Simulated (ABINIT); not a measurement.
# ZrO (Cmmm) in ABINIT: reference runs

Aim: a first look at ZrO with PBE, on the cell as given and on a disturbed one.

Program: ABINIT 10.8.3 (patched build). These are calculated values, not measurements. Logs are shortened: lines on timing, memory, paths and dates and some standing lists are left out, and cuts for length are marked. The log counts tension as positive stress, the text compression.

**1. Starting point**

Symmetry: Cmmm, No. 65, orthorhombic system. Conventional cell: a = 3.653 Å, b = 5.838 Å, c = 2.620 Å, α = 90.00°, β = 90.00°, γ = 90.00°. Zr (site symmetry mmm) has 2 O at 1.83 Å as nearest neighbours. Around O (site symmetry mmm) lie 2 Zr at 1.83 Å.

The cell was built by a generator and needn't be a form met in nature.

**2. Single point, PBE**

Contents of run.abi:

```
# Pseudopotentials
pp_dirpath "./"
pseudos "Zr.GGA_PBE-JTH.xml, O.GGA_PBE-JTH.xml"

# Structure
acell 3*1.0
rprim
     3.4518490637    -5.5158257194     0.0000000000
     3.4518490637     5.5158257194     0.0000000000
     0.0000000000     0.0000000000     4.9509659827
ntypat 2
znucl 40 8
natom 2
typat 1 2
xcart
     0.0000000000     0.0000000000     0.0000000000
     1.8266398600     0.0000000000     0.0000000000 Angstrom
chkprim 0
chksymtnons 0
tolsym 1.0e-6

# Plane-wave basis
ecut 23.0
pawecutdg 45.0
pawxcdev 0
pawovlp 30

# k points
kptopt 1
ngkpt 9 9 10
nshiftk 1
shiftk 0.0 0.0 0.0

# Exchange and correlation
ixc 11

# Bands and occupations
nband 13
occopt 3
tsmear 0.00183747

# SCF cycle
nstep 100
tolvrs 1.0e-9

# Output
iomode 3
prtwf 0
prtden 0
prteig 0
prtebands 0
```

Potentials or basis: JTH PAW PBE v2.0.

Launch:

```console
> abinit run.abi > log 2>&1
```

run.abo:

```text
.Version 10.8.3 of ABINIT
 Symmetries : space group Cm m m (# 65); Bravais oC (1-face-center ortho.)
================================================================================
 Values of the parameters that define the memory need of the present run
     intxc =       0    ionmov =       0      iscf =      17    lmnmax =      18
     lnmax =       6     mgfft =      30  mpssoang =       3    mqgrid =    3001
     natom =       2  nloc_mem =       2    nspden =       1   nspinor =       1
    nsppol =       1      nsym =       8    n1xccc =       1    ntypat =       2
    occopt =       3   xclevel =       2
       mpw =        1010          nfft =       21600          nkpt =         150
 PAW method is used; the additional fine FFT grid is defined by:
   mgfftf=        40    nfftf =     48000
================================================================================
================================================================================

--------------------------------------------------------------------------------
------------- Echo of variables that govern the present computation ------------
--------------------------------------------------------------------------------
 -outvars: echo values of preprocessed input variables --------
            acell      1.0000000000E+00  1.0000000000E+00  1.0000000000E+00 Bohr
              amu      9.12240000E+01  1.59994000E+01
          chkprim           0
      chksymtnons           0
             ecut      2.30000000E+01 Hartree
                       outvar_i_n : Printing only first  50 k-points.
              ixc          11
                       outvar_i_n : Printing only first  50 k-points.
         kptrlatt        9    0    0      0    9    0      0    0   10
          kptrlen      4.95096598E+01
            natom           2
            nband          13
            ngfft          30      30      24
          ngfftdg          40      40      30
             nkpt         150
            nstep         100
             nsym           8
           ntypat           2
                       prtocc : prtvol=0, do not print more k-points.
           occopt           3
        pawecutdg      4.50000000E+01 Hartree
          pawovlp      3.0000000000E+01
         pawxcdev           0
           prtden           0
        prtebands           0
           prteig           0
            prtwf           0
            rprim      3.4518490637E+00 -5.5158257194E+00  0.0000000000E+00
                       3.4518490637E+00  5.5158257194E+00  0.0000000000E+00
                       0.0000000000E+00  0.0000000000E+00  4.9509659827E+00
          spgroup          65
           tolsym      1.00000000E-06
           tolvrs      1.00000000E-09
           tsmear      1.83747000E-03 Hartree
            typat      1  2
           useylm           1
                       outvars : Printing only first  50 k-points.
           xangst      0.0000000000E+00  0.0000000000E+00  0.0000000000E+00
                       1.8266398587E+00  0.0000000000E+00  0.0000000000E+00
            xcart      0.0000000000E+00  0.0000000000E+00  0.0000000000E+00
                       3.4518490637E+00  0.0000000000E+00  0.0000000000E+00
             xred      0.0000000000E+00  0.0000000000E+00  0.0000000000E+00
[... 135 lines left out ...]
    2      1.82663985874768     0.00000000000000     0.00000000000000

 cartesian forces (hartree/bohr) at end:
    1     -0.00000000000000    -0.00000000000000    -0.00000000000000
    2     -0.00000000000000    -0.00000000000000    -0.00000000000000
 frms,max,avg= 0.0000000E+00 0.0000000E+00   0.000E+00  0.000E+00  0.000E+00 h/b

 cartesian forces (eV/Angstrom) at end:
    1     -0.00000000000000    -0.00000000000000    -0.00000000000000
    2     -0.00000000000000    -0.00000000000000    -0.00000000000000
 frms,max,avg= 0.0000000E+00 0.0000000E+00   0.000E+00  0.000E+00  0.000E+00 e/A
 length scales=  1.000000000000  1.000000000000  1.000000000000 bohr
              =  0.529177210544  0.529177210544  0.529177210544 angstroms
 Fermi (or HOMO) energy (hartree) =   0.41454   Average Vxc (hartree)=  -0.41776
 Eigenvalues (hartree) for nkpt= 150  k points:
 kpt#   1, nband= 13, wtk=  0.00123, kpt=  0.0000  0.0000  0.0000 (reduced coord)
  -1.38425   -0.60323   -0.57117   -0.52665   -0.33959    0.23149    0.27764    0.31006
   0.33491    0.35728    0.38627    0.60299    0.62160
      occupation numbers for kpt#   1
   2.00000    2.00000    2.00000    2.00000    2.00000    2.00000    2.00000    2.00000
   2.00000    2.00000    2.00000    0.00000    0.00000
 prteigrs : prtvol=0 or 1, do not print more k-points.

--- !EnergyTerms
iteration_state     : {dtset: 1, }
comment             : Components of total free energy in Hartree
kinetic             :  2.03542614256478E+01
hartree             :  1.31308864719200E+01
xc                  : -9.86410939282470E+00
Ewald energy        : -5.08720456490018E+01
psp_core            :  1.92776824701569E+00
local_psp           : -5.06033035102192E+01
PAW spherical_terms :  1.22945684081271E+01
internal            : -6.36319739993350E+01
'-kT*entropy'       : -3.66210593046472E-04
total_energy        : -6.36323402099281E+01
total_energy_eV     : -1.73152418718802E+03
...

--- !EnergyTermsDC
iteration_state     : {dtset: 1, }
comment             : '"Double-counting" decomposition of free energy'
band_energy         : -4.79698563361893E+00
Ewald energy        : -5.08720456490018E+01
psp_core            :  1.92776824701569E+00
xc_dc               : -1.12940304809327E+01
PAW spherical_terms :  1.40331828901522E+00
internal            : -6.36319752275225E+01
'-kT*entropy'       : -3.66210593046472E-04
total_energy_dc     : -6.36323414381155E+01
total_energy_dc_eV  : -1.73152422060870E+03
...

--- !EnergyTermsWithPAWCore
iteration_state     : {dtset: 1, }
comment             : 'Components of total free energy, including PAW core contributions'
Total energy        : -3.67403305818583E+03
Total energy DC     : -3.67403305941402E+03
Total energy (eV)   : -9.99755326267975E+04
Total energy DC (eV): -9.99755326602182E+04
...

 Cartesian components of stress tensor (hartree/bohr^3)
  sigma(1 1)= -4.89432831E-03  sigma(3 2)=  0.00000000E+00
  sigma(2 2)=  2.80102895E-05  sigma(3 1)=  0.00000000E+00
  sigma(3 3)= -1.38312843E-03  sigma(2 1)=  0.00000000E+00

-Cartesian components of stress tensor (GPa)         [Pressure=  6.1288E+01 GPa]
- sigma(1 1)= -1.43996110E+02  sigma(3 2)=  0.00000000E+00
- sigma(2 2)=  8.24091168E-01  sigma(3 1)=  0.00000000E+00
- sigma(3 3)= -4.06930434E+01  sigma(2 1)=  0.00000000E+00

== END DATASET(S) ==============================================================
================================================================================

 -outvars: echo values of variables after computation  --------
            acell      1.0000000000E+00  1.0000000000E+00  1.0000000000E+00 Bohr
           etotal     -6.3632341438E+01
            fcart     -0.0000000000E+00 -0.0000000000E+00 -0.0000000000E+00
                      -0.0000000000E+00 -0.0000000000E+00 -0.0000000000E+00
            rprim      3.4518490637E+00 -5.5158257194E+00  0.0000000000E+00
                       3.4518490637E+00  5.5158257194E+00  0.0000000000E+00
                       0.0000000000E+00  0.0000000000E+00  4.9509659827E+00
           strten     -4.8943283051E-03  2.8010289492E-05 -1.3831284335E-03
                       0.0000000000E+00  0.0000000000E+00  0.0000000000E+00
           xangst      0.0000000000E+00  0.0000000000E+00  0.0000000000E+00
                       1.8266398587E+00  0.0000000000E+00  0.0000000000E+00
             xred      0.0000000000E+00  0.0000000000E+00  0.0000000000E+00
                       5.0000000000E-01  5.0000000000E-01  0.0000000000E+00
 Calculation completed.
```

It took 48 s on 1 thread of Arm Neoverse V2, shared host; peak memory 0.16 GiB.

What came out:

```yaml
Free_energy: -1731.5242 eV
Pressure: 61.3 GPa
Band_gap_on_the_k_mesh: none (metal or under the smearing width)
```

Levels at points of the mesh, in eV from the Fermi level:
| k point | band 5 | band 6 | band 7 | band 8 | band 9 | band 10 | band 11 | band 12 | band 13 |
| --- | --- | --- | --- | --- | --- | --- | --- | --- | --- |
| (0.00, 0.00, 0.00) | -20.52 | -4.98 | -3.73 | -2.84 | -2.17 | -1.56 | -0.77 | 5.13 | 5.63 |
| (0.00, 0.00, 0.50) | -19.84 | -6.29 | -4.37 | -1.93 | -0.41 | 0.14 | 0.29 | 0.89 | 4.64 |

Caveat: the pressure on the cell as given is tens of GPa; the atomic spheres overlap.

**3. Single point, PBE (atoms moved at random, drawn with an rms of 0.05 Å)**

Changes to run.abi since step 2:

```diff
@@ -14,5 +14,5 @@
 typat 1 2
-xcart
-     0.0000000000     0.0000000000     0.0000000000
-     1.8266398600     0.0000000000     0.0000000000 Angstrom
+xred
+    -0.0076640000     0.0036220000    -0.0144000000
+     0.5116890000     0.5008060000     0.0046910000
 chkprim 0
@@ -39,3 +39,3 @@
 occopt 3
-tsmear 0.00183747
+tsmear 0.05 eV
 
@@ -48,4 +48,8 @@
 prtwf 0
-prtden 0
 prteig 0
 prtebands 0
+enunit 1
+prtden 1
+prtvha 1
+prtvclmb 1
+prtpot 1
```

Potentials or basis: JTH PAW PBE v2.0.

Launch:

```console
> abinit run.abi > log 2>&1
```

It took 2.1 min on 1 thread of Arm Neoverse V2, shared host; peak memory 0.29 GiB.

Results (log left out):

```
Free energy            : -1731.5553 eV
Pressure               : 60.5 GPa
Largest force          : 1.915 eV/Å
Band gap on the k mesh : none (metal or under the smearing width)
```

Forces in eV/Å, atoms in the order of the input:
```
Zr   1.406  1.196 -0.508
O   -1.406 -1.196  0.508
```

Stress tensor (GPa, compression positive):
```
139.76   0.55  -0.35
  0.55   0.24  -0.28
 -0.35  -0.28  41.51
```

Levels at points of the mesh, in eV from the Fermi level:
| k point | band 6 | band 7 | band 8 | band 9 | band 10 | band 11 | band 12 | band 13 |
| --- | --- | --- | --- | --- | --- | --- | --- | --- |
| (0.00, 0.00, 0.00) | -5.10 | -3.78 | -2.87 | -2.44 | -1.53 | -0.55 | 5.14 | 5.62 |
| (0.00, 0.00, 0.50) | -6.35 | -4.47 | -2.26 | -0.31 | 0.13 | 0.33 | 1.03 | 4.63 |

Caveat: the cell as given lies far from equilibrium; the atomic spheres overlap.
